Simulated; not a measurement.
# FePdC4N4: from a guess to a relaxed structure, part 4 of 4

Where does this trial cell of FePdC4N4 go when cell and atoms are let free?

DFT PBE, scalar-relativistic, plane waves, PAW. The steps go on from the part before.

## Step 5: Variant: ecutwfc 700 eV, xc pbesol

input.yaml reads:

```yaml
crystal:
  lattice:
    - [5.9001629133, 0.0, 0.0]
    - [0.0, 5.9001629133, 0.0]
    - [0.0, 0.0, 5.9001629133]
  atoms:
    - { symbol: Fe, position: [0.5, 0.5, 0.5], spin: 3.59 }
    - { symbol: Pd, position: [0.0, 0.0, 0.0] }
    - { symbol: C, position: [0.1974997588, 0.1974997588, 0.1974997588] }
    - { symbol: C, position: [0.1974997588, 0.8025002412, 0.8025002412] }
    - { symbol: C, position: [0.8025002412, 0.1974997588, 0.8025002412] }
    - { symbol: C, position: [0.8025002412, 0.8025002412, 0.1974997588] }
    - { symbol: "N", position: [0.3131004499, 0.3131004499, 0.3131004499] }
    - { symbol: "N", position: [0.3131004499, 0.6868995501, 0.6868995501] }
    - { symbol: "N", position: [0.6868995501, 0.3131004499, 0.6868995501] }
    - { symbol: "N", position: [0.6868995501, 0.6868995501, 0.3131004499] }
basis:
  ecutwfc: "700 eV"
kpoints:
  mp_grid: { grid: [6, 6, 6] }
hamiltonian:
  xc: pbesol
scf:
  occupations: { method: gaussian, width: 0.1 }
output:
  forces: true
  eigenvalues: true
  stress: true
magnetization:
  spin_polarized: true
```

Run with:

```
dft run input.yaml --threads 1 --pin off --max-ram 2560MiB --backend cpu --events-out ev --progress --plain --runs-dir out
```

Standard output:

```text
Warning: RAYON_NUM_THREADS=1 ignored (pool sized by the plan → 1); use --threads N
Engine: dft, x86_64-unknown-linux-gnu
Pseudopotentials: kind: paw
Pseudopotential: Fe, paw, valence charge 16, recommended cutoff 420 eV (normal), Fe.paw
Pseudopotential: Pd, paw, valence charge 18, recommended cutoff 420 eV (normal), Pd.paw
Pseudopotential: C, paw, valence charge 4, recommended cutoff 420 eV (normal), C.paw
Pseudopotential: N, paw, valence charge 5, recommended cutoff 420 eV (normal), N.paw
Functional definition: PBEsol
  exchange = pbesol_x
  correlation = pbesol_c
Crystal: 10 atoms, lattice volume = 205.396 Å³
Basis set: ecut = 700 eV, 8709 PW (Γ), exchange–correlation on 108×108×108 points (8 copies of the dense FFT grid, shifted against one another)
Bands: 47, of which v1, the nominal top of the filled ones, is band 35 counted from 1 (34 counted from 0)
Symmetry: 24 space group operations
Space group: P-43m (ITA 215), of the structure as read, at distance tolerance 5.9e-5 Å
Magnetic group: BNS 215.70 (UNI 1572), of the structure as read, at distance tolerance 5.9e-5 Å
k-points: 20 of 216 (time reversal used)
Non-local potential: Fe, projectors of the file, l = 0: 3, l = 1: 2, l = 2: 3, l = 3: 1
Non-local potential: Pd, projectors of the file, l = 0: 2, l = 1: 2, l = 2: 2, l = 3: 1
Non-local potential: C, projectors of the file, l = 0: 2, l = 1: 2, l = 2: 1
Non-local potential: N, projectors of the file, l = 0: 2, l = 1: 2, l = 2: 1
PAW form: soft (Blöchl's): semilocal exchange-correlation on the pseudo side does not see the compensation charge
PAW frozen core: Fe, regenerated for the run's functional, and the local potential with it (the file was generated under x = pbe(κ = 0.804, μ = 0.2195149727645171), c = pbe(β = 0.06672455060314922))
PAW frozen core: Pd, regenerated for the run's functional, and the local potential with it (the file was generated under x = pbe(κ = 0.804, μ = 0.2195149727645171), c = pbe(β = 0.06672455060314922))
PAW frozen core: C, regenerated for the run's functional, and the local potential with it (the file was generated under x = pbe(κ = 0.804, μ = 0.2195149727645171), c = pbe(β = 0.06672455060314922))
PAW frozen core: N, regenerated for the run's functional, and the local potential with it (the file was generated under x = pbe(κ = 0.804, μ = 0.2195149727645171), c = pbe(β = 0.06672455060314922))
PAW one-centre angular grid: Fe, 590 points (default); XC on 64 Gauss nodes
PAW one-centre angular grid: Pd, 590 points (default); XC on 64 Gauss nodes
PAW one-centre angular grid: C, 110 points (default); XC on 64 Gauss nodes
PAW one-centre angular grid: N, 110 points (default); XC on 64 Gauss nodes
Initial density: superposition of atomic densities (chi_scale 0.1, normalization cell, long waves kept (reshape's long-wave potential 0.03 eV rms))
Starting moments: Σ|m| = 3.59 μB on 1 of 10 sites
Initial wavefunctions: pseudopotential atomic-orbital guess
Functional: x = pbesol(κ = 0.804, μ = 0.12345679012345678), c = pbesol(β = 0.046)
SCF iter   1: F=—  HF=-13855.080571 eV  |F-HF|=—  |Δ(HF+E_count)|=         —  Δρ=9.01e-2 (↑7.21e-2 ↓9.01e-2)  dr2=8.00e1  dr2_m=7.05e-1  M=2.400 μB ∫|m|=2.881 μB  β_m=0.30  ethr=3.10e-3  ⟨swp⟩=5.3  Hψ=7923  notcnv=0  defer=25
Mixer restart at iter 1: flushing history
preconditioner: auto → none  [metal: Δε(μ)=0.002 eV  Ē_g=10.434 eV  σ=0.100 eV  W_gap=0.01  n_scr=32 (ndim 8)  ℏωp=19.0 eV  f_vac=0.255  D(μ)=15.95/eV (n_scr^D=178)  sad-step TF]
SCF iter   2: F=—  HF=-13851.472489 eV  |F-HF|=—  |Δ(HF+E_count)|=    3.61e0  Δρ=4.38e-2 (↑3.04e-2 ↓4.38e-2)  dr2=6.09e0  dr2_m=7.07e-1  M=4.000 μB ∫|m|=4.480 μB  β_m=0.29  ethr=3.10e-3  ⟨swp⟩=4.8  Hψ=4679  notcnv=0  defer=119
SCF iter   3: F=—  HF=-13850.018709 eV  |F-HF|=—  |Δ(HF+E_count)|=    1.45e0  Δρ=2.08e-2 (↑2.02e-2 ↓2.08e-2)  dr2=1.35e0  dr2_m=2.18e-1  M=3.957 μB ∫|m|=4.206 μB  β_m=0.43  ethr=3.10e-3  ⟨swp⟩=3.9  Hψ=3998  notcnv=0  defer=152
SCF iter   4: F=—  HF=-13849.706133 eV  |F-HF|=—  |Δ(HF+E_count)|=   3.13e-1  Δρ=1.33e-2 (↑6.96e-3 ↓1.33e-2)  dr2=5.70e-1  dr2_m=6.27e-2  M=3.998 μB ∫|m|=4.345 μB  β_m=0.40  ethr=1.92e-3  ⟨swp⟩=2.5  Hψ=3494  notcnv=0  defer=155
SCF iter   5: F=—  HF=-13849.641759 eV  |F-HF|=—  |Δ(HF+E_count)|=   6.44e-2  Δρ=6.71e-3 (↑4.19e-3 ↓6.71e-3)  dr2=1.87e-1  dr2_m=2.92e-2  M=3.999 μB ∫|m|=4.376 μB  β_m=0.42  ethr=8.14e-4  ⟨swp⟩=2.9  Hψ=3345  notcnv=0  defer=150
SCF iter   6: F=—  HF=-13849.633471 eV  |F-HF|=—  |Δ(HF+E_count)|=   8.29e-3  Δρ=4.53e-3 (↑9.47e-4 ↓4.53e-3)  dr2=5.94e-2  dr2_m=1.14e-2  M=4.000 μB ∫|m|=4.408 μB  β_m=0.61  ethr=2.67e-4  ⟨swp⟩=1.7  Hψ=2458  notcnv=0  defer=150
SCF iter   7: F=—  HF=-13849.631406 eV  |F-HF|=—  |Δ(HF+E_count)|=   2.06e-3  Δρ=1.63e-3 (↑1.09e-3 ↓1.63e-3)  dr2=2.34e-2  dr2_m=4.09e-4  M=3.994 μB ∫|m|=4.364 μB  β_m=0.46  ethr=8.48e-5  ⟨swp⟩=2.0  Hψ=3031  notcnv=0  defer=150
SCF iter   8: F=—  HF=-13849.630042 eV  |F-HF|=—  |Δ(HF+E_count)|=   1.36e-3  Δρ=6.01e-4 (↑3.19e-4 ↓6.01e-4)  dr2=1.69e-3  dr2_m=8.56e-5  M=3.997 μB ∫|m|=4.378 μB  β_m=0.46  ethr=3.35e-5  ⟨swp⟩=1.8  Hψ=2283  notcnv=0  defer=150
SCF iter   9: F=—  HF=-13849.630195 eV  |F-HF|=—  |Δ(HF+E_count)|=   1.53e-4  Δρ=1.41e-4 (↑1.41e-4 ↓1.26e-4)  dr2=9.09e-5  dr2_m=1.30e-5  M=3.997 μB ∫|m|=4.382 μB  β_m=0.60  ethr=2.42e-6  ⟨swp⟩=2.0  Hψ=2631  notcnv=0  defer=150
SCF iter  10: F=—  HF=-13849.630245 eV  |F-HF|=—  |Δ(HF+E_count)|=   4.96e-5  Δρ=2.60e-5 (↑2.60e-5 ↓2.60e-5)  dr2=2.44e-6  dr2_m=7.28e-7  M=3.997 μB ∫|m|=4.382 μB  β_m=0.66  ethr=1.30e-7  ⟨swp⟩=2.4  Hψ=3022  notcnv=0  defer=150
SCF iter  11: F=—  HF=-13849.630246 eV  |F-HF|=—  |Δ(HF+E_count)|=   1.09e-6  Δρ=1.17e-5 (↑8.05e-6 ↓1.17e-5)  dr2=4.72e-7  dr2_m=1.17e-7  M=3.997 μB ∫|m|=4.382 μB  β_m=0.76  ethr=3.49e-9  ⟨swp⟩=2.0  Hψ=2936  notcnv=0  defer=150
SCF iter  12: F=—  HF=-13849.630246 eV  |F-HF|=—  |Δ(HF+E_count)|=   1.93e-7  Δρ=1.14e-5 (↑8.42e-6 ↓1.14e-5)  dr2=9.72e-7  dr2_m=3.21e-8  M=3.998 μB ∫|m|=4.382 μB  β_m=0.64  ethr=6.74e-10  ⟨swp⟩=2.0  Hψ=3307  notcnv=0  defer=150
SCF iter  13: F=—  HF=-13849.630246 eV  |F-HF|=—  |Δ(HF+E_count)|=   5.29e-8  Δρ=2.50e-6 (↑2.34e-6 ↓2.50e-6)  dr2=1.15e-8  dr2_m=7.54e-9  M=3.998 μB ∫|m|=4.382 μB  β_m=0.68  ethr=6.74e-10  ⟨swp⟩=2.0  Hψ=2651  notcnv=0  defer=150
SCF iter  14: F=-13849.630246 eV  HF=-13849.630246 eV  |F-HF|=2.65e-8  |Δ(HF+E_count)|=   7.78e-9  Δρ=2.03e-6 (↑2.03e-6 ↓1.25e-6)  dr2=2.89e-8  dr2_m=1.59e-9  M=3.998 μB ∫|m|=4.382 μB  ethr=1.64e-11  ⟨swp⟩=10.1  Hψ=8546  notcnv=0
SCF 1 converged in 14 iterations: F = -13849.630246 eV  dr2 = 2.89e-8
SCF converged after 14 iterations
Magnetization: 3.9975 μB (36.9988 up, 33.0012 down)
Absolute magnetization: 4.3860 μB (∫|ρ↑−ρ↓|, with the PAW one-centre terms)
Spin contamination: 0.5599 ħ² per cell (⟨S²⟩ above its minimum at these occupations)
Per-site moments (μB) at R_I (Å): [(3.2366176097678587, 0.7878741282456124), (-0.05554316059915582, 0.8325592555466977), (0.020566103758009147, 0.4873141410788385), (0.020566103758009244, 0.4873141410788384), (0.020566103758009158, 0.4873141410788384), (0.02056610375800921, 0.4873141410788384), (0.01864365658324985, 0.4873141410788385), (0.01864365658324991, 0.4873141410788384), (0.018643656583249908, 0.4873141410788384), (0.018643656583249853, 0.4873141410788384)]
Free energy (F): -13849.630246 eV
Harris-Foulkes:  -13849.630246 eV  (|F-HF|=2.65e-8)
Internal energy: -13849.592669 eV  (E = F + TS)
E sigma→0 (E₀):  -13849.611457 eV
Entropy (-TS):   -0.037577 eV (-3.758 meV/atom)
Fermi energy:    1.019696 eV
--- Per-component energies (eV) ---
  E_band       = -1225.483040
  E_kinetic    = 1693.154294
  E_local      = -10288.763426  (includes V_loc(G=0)·N_el)
  E_nonlocal   = 744.049267
  E_hartree    = 4112.395838
  E_xc         = -691.518319
  E_vxc        = -873.688855  (∫ρ·V_xc dr)
  E_paw        = -5888.468540  (= ΣΔE_a)
  E_vpaw       = -725.016878  (= ΣTr[D̂ρ^β])
  E_aug_tail   = -0.000018  (compensation charges beyond the density's cutoff)
  E_ewald      = -3531.120288
  E_core_change = 0.678523  (= ΣΔE_core)
  E_smearing   = -0.037577  (= −TS)
  E_closure    = 0.000000  (closes the sum)
  Σ components = -13849.630246   (vs F -13849.630246, Δ=0.00e0)
--- Forces (eV/Å), atoms counted from 1 ---
  atom   1  Fe    -0.00000000    -0.00000000     0.00000000
  atom   2  Pd    -0.00000000     0.00000000    -0.00000000
  atom   3  C     -0.11244601    -0.11244601    -0.11244601
  atom   4  C     -0.11244601     0.11244601     0.11244601
  atom   5  C      0.11244601    -0.11244601     0.11244601
  atom   6  C      0.11244601     0.11244601    -0.11244601
  atom   7  N      0.10750000     0.10750000     0.10750000
  atom   8  N      0.10750000    -0.10750000    -0.10750000
  atom   9  N     -0.10750000     0.10750000    -0.10750000
  atom  10  N     -0.10750000    -0.10750000     0.10750000
  max |Σ_I F_I| component: 6.94e-17 eV/Å
--- Stress (GPa, compression-positive) ---
       -1.891864      -0.000000       0.000000
        0.000000      -1.891864      -0.000000
       -0.000000      -0.000000      -1.891864
  P = ⅓ Tr σ = -1.8919 GPa (-18.919 kbar)
--- Band table (eV; the first three rows and the last of 40) ---
  k-point 0 ↑: bands = ["-88.9259", "-83.6643", "-55.0595", "-55.0595", "-55.0595", "-49.3761", "-49.3761", "-49.3761", "-16.4416", "-16.2978", "-16.2978", "-16.2978", "-7.2734", "-6.5620", "-6.5620", "-6.5620", "-4.6295", "-4.3745", "-4.3745", "-4.3745", "-3.8943", "-3.8943", "-2.9284", "-2.9284", "-2.9284", "-2.3325", "-2.3325", "-2.2846", "-2.2846", "-2.2846", "-0.7450", "-0.7450", "-0.6473", "-0.6473", "-0.6473", "0.6926", "0.6926", "0.6926", "5.5758", "5.5758", "5.5758", "6.0912", "6.0912", "6.4098", "6.4098", "6.4098", "6.6798"]
  k-point 1 ↑: bands = ["-88.9259", "-83.6643", "-55.0595", "-55.0595", "-55.0595", "-49.3761", "-49.3761", "-49.3761", "-16.4352", "-16.3043", "-16.2977", "-16.2977", "-7.2495", "-6.6009", "-6.5618", "-6.5618", "-4.6068", "-4.3818", "-4.3818", "-4.3772", "-3.8574", "-3.8555", "-3.0381", "-2.9009", "-2.9009", "-2.6640", "-2.3073", "-2.3073", "-2.2200", "-1.9503", "-0.9914", "-0.7859", "-0.7103", "-0.7103", "-0.4872", "0.7416", "0.8040", "0.8040", "5.5411", "5.5411", "5.6005", "6.0609", "6.1066", "6.3554", "6.3554", "6.3813", "6.8390"]
  k-point 2 ↑: bands = ["-88.9259", "-83.6643", "-55.0595", "-55.0595", "-55.0595", "-49.3761", "-49.3761", "-49.3761", "-16.4198", "-16.3198", "-16.2976", "-16.2976", "-7.1922", "-6.6868", "-6.5613", "-6.5613", "-4.5604", "-4.3959", "-4.3959", "-4.3840", "-3.7601", "-3.7568", "-3.2393", "-2.9640", "-2.8402", "-2.8402", "-2.3584", "-2.3584", "-1.9831", "-1.6411", "-1.3319", "-0.8926", "-0.8168", "-0.8168", "-0.3623", "0.8279", "1.0120", "1.0120", "5.4530", "5.4530", "5.6823", "5.9712", "6.1524", "6.2629", "6.2629", "6.3095", "7.2849"]
  k-point 19 ↓: bands = ["-84.8153", "-83.7158", "-51.0427", "-51.0427", "-51.0427", "-49.4296", "-49.4296", "-49.4296", "-16.2722", "-16.1953", "-16.1953", "-16.1953", "-7.0860", "-6.1272", "-6.1272", "-6.1272", "-4.4034", "-4.1755", "-4.1755", "-4.1755", "-3.0448", "-3.0448", "-3.0289", "-3.0289", "-3.0289", "-2.0524", "-2.0524", "-2.0524", "-1.3647", "-1.3647", "0.7257", "0.7257", "0.7257", "1.3310", "1.3310", "2.0833", "2.0833", "2.0833", "6.1013", "6.1013", "6.1013", "6.4168", "6.4168", "6.4168", "6.5186", "6.5186", "8.9052"]
```

It took 2 min on 1 thread of Intel Xeon Platinum 8259CL at 2.50GHz (Skylake/Cascade Lake), shared host; peak memory 1 GiB.

```csv
run,ending,energy change,pressure (GPa),gap (eV),abs. moment (μB),force (eV/Å),cycles,time
step 4,converged,-,0.0,0.00,4.42,0.02,-,3.5 min
variant,converged,not comparable,-1.9,0.00,4.39,0.19,14,2 min
```

A change of functional puts the total energy on another scale; the pressure goes from 0.0 to -1.9 GPa and the largest force goes from 0.02 to 0.19 eV/Å. The cutoff changed too.

## Step 6: Summary of results

This closing draws on all 4 parts. Changes of volume or cell count from the first structure of part 1.

| quantity | value |
| --- | --- |
| symmetry at the end (tolerance 0.05 Å) | space group P-43m (No. 215) |
| conventional cell | a = 5.900 Å, b = 5.900 Å, c = 5.900 Å, α = 90.00°, β = 90.00°, γ = 90.00° |
| volume | 20.54 Å³/atom |
| energy over the elements (uncorrected; H, N, O, F and Cl as molecules) | +0.59 eV/atom |
| gap on the mesh | none (metal) |
| total moment | 4.00 μB/cell |

What this shows: The space group P-43m (No. 215) is kept, and the volume per atom shrinks by 1.6 % from the first guess. The formation energy is positive, so the separate elements lie lower. No finished test with a distortion of lower symmetry is shown, so the end may be a saddle point. Other magnetic orders were not searched.
